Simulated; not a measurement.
FeNi (Tetrataenite):

```xyz
2
Lattice="2.5330 0.0000 0.0000 0.0000 2.5330 0.0000 0.0000 0.0000 3.5820" Properties=species:S:1:pos:R:3 pbc="T T T"
Ni    1.2665    1.2665    1.7910
Fe    0.0000    0.0000    0.0000
```

| Item | Value |
| --- | --- |
| Program | unnamed code |
| Task | single point |
| Functional | PBEsol |
| Potentials or basis | built-in PAW |
| Cutoff | 420 eV (not typed: the program's choice for these potentials) |
| k mesh | 10 × 10 × 8 |
| Occupations | fermi-dirac, width 0.05 eV |
| Spin | collinear spin, ferromagnetic start |
| Starting moments | [1.0, 3.0] μB |

On this cell: pressure -11.6 GPa; largest force under 0.003 eV/Å; net moment 3.31 μB per cell; site moments Ni +0.70; Fe +2.69 μB; band gap on the k mesh none (metal or under the smearing width).

The same run follows on a disturbed copy (atoms moved at random, drawn with an rms of 0.05 Å):

```
Ni Fe
1.0
     2.53300    0.00000    0.00000
     0.00000    2.53300    0.00000
     0.00000    0.00000    3.58200
Ni Fe
1 1
Direct
  0.50034 0.48919 0.50325
  0.00344 0.99289 0.01196
```

What changes?

The energy (extrapolated to zero smearing) moves by +2.0 meV/atom; pressure -11.5 GPa; largest force 0.237 eV/Å; net moment 3.31 μB per cell; site moments Ni +0.70; Fe +2.69 μB; band gap on the k mesh none (metal or under the smearing width).

Forces in eV/Å, atoms in the order of the input:
```
Ni   0.030  0.036  0.232
Fe  -0.030 -0.036 -0.232
```

Caveats: the PAW data sets come from PBE, with cores solved anew for the run's functional, which leaves a small shift of forces and pressure.

Of two timed runs behind this (PBEsol single point; inputs of 2 atoms), the shorter took 6.8 s of wall time and the longer 38 s, on 2 threads of Arm Neoverse V1. Launch command: `dft run input.yaml --threads 2 --pin off --max-ram 5632MiB --backend cpu --events-out ev --progress --plain --runs-dir out`. The hosts were shared with other jobs. The program was a development build.
